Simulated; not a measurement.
Debugging an atomisation energy of BrClFGa, SMILES [F][Ga]([Cl])[Br] (Python API).

Script `tae_brclfga.py`:
```python
from collections import Counter
import logging
import sys

import dft as az

logging.basicConfig(stream=sys.stdout, format='%(levelname)s:%(name)s:%(message)s')
logger = logging.getLogger('calc')
logger.setLevel(logging.INFO)

BASIS_SET = 'cc-pVDZ'
FUNCTIONAL = 'hf'


def total_energy(molecule, charge=0, unpaired=0):
    calc = molecule.calculation().basis(gaussian=BASIS_SET).functional(FUNCTIONAL)
    if charge:
        calc = calc.charge(charge)
    if unpaired:
        calc = calc.spin('collinear', total=unpaired)
    return calc.report['free_energy_ev']

geometry_ang = [
    ('F', (-1.19551, -0.60388, 1.18512)),
    ('Ga', (0.03442, -0.04604, 0.05956)),
    ('Cl', (2.01243, -0.59885, 0.33496)),
    ('Br', (-0.85134, 1.24877, -1.57964)),
]
brclfga = az.Crystal.molecule()
for symbol, xyz in geometry_ang:
    brclfga = brclfga.atom(symbol, xyz)

unpaired = {'F': 1, 'Ga': 1, 'Cl': 1, 'Br': 1}
counts = Counter(site.symbol for site in brclfga.cartesian_sites)
atom_energy = {s: total_energy(az.Crystal.molecule().atom(s, (0, 0, 0)), 0, unpaired[s]) for s in counts}
whole = total_energy(brclfga, 0, 0)
for s, e in atom_energy.items():
    logger.info(f'{s:2s} x{counts[s]}  {e:14.5f} eV')
logger.info(f'BrClFGa: {whole:.5f} eV')
split = sum(counts[s] * e for s, e in atom_energy.items()) - whole
logger.info(f'atomisation energy (no zero-point term): {split:.3f} eV, {split / sum(counts.values()):.3f} eV an atom')
```

Running `python tae_brclfga.py` prints:
```text
Traceback (most recent call last):
  File "tae_brclfga.py", line 35, in <module>
    atom_energy = {s: total_energy(az.Crystal.molecule().atom(s, (0, 0, 0)), 0, unpaired[s]) for s in counts}
                      ~~~~~~~~~~~~^^^^^^^^^^^^^^^^^^^^^^^^^^^^^^^^^^^^^^^^^^^^^^^^^^^^^^^^^^
  File "tae_brclfga.py", line 21, in total_energy
    return calc.report['free_energy_ev']
           ^^^^^^^^^^^
AttributeError: 'Calculation' object has no attribute 'report'
```

Why does it end like this?

The fault: the calculation is never run. Mended:

```diff
--- before
+++ after
@@ -20,3 +20,3 @@
         calc = calc.spin('collinear', total=unpaired)
-    return calc.report['free_energy_ev']
+    return calc.run(threads=1, pin='off').report['free_energy_ev']
```

With that change:

`python tae_brclfga.py` gives:
```text
INFO:calc:F  x1     -2704.13805 eV
INFO:calc:Ga x1    -52332.72568 eV
INFO:calc:Cl x1    -12502.84675 eV
INFO:calc:Br x1    -69997.70939 eV
INFO:calc:BrClFGa: -137545.70831 eV
INFO:calc:atomisation energy (no zero-point term): 8.288 eV, 2.072 eV an atom
```

Reading the output:
- Total energies depend on the basis set; only differences at equal settings carry meaning.
- The geometry is a force-field or estimated start, not a minimum of this method, and the basis set is short of its limit. All parts are taken at fixed geometry, without zero-point energy.
- Hartree-Fock leaves correlation out, so bond, atomisation and ionisation energies come out well too low.
- For Al to Cl the sets with a tight d function, cc-pV(X+d)Z, are usual.
- The spin-orbit lowering of heavy atoms is left out.
- Run time: 2.9 s on 1 thread of Arm Neoverse V2, with other jobs on the host, peak memory 0.25 GiB.
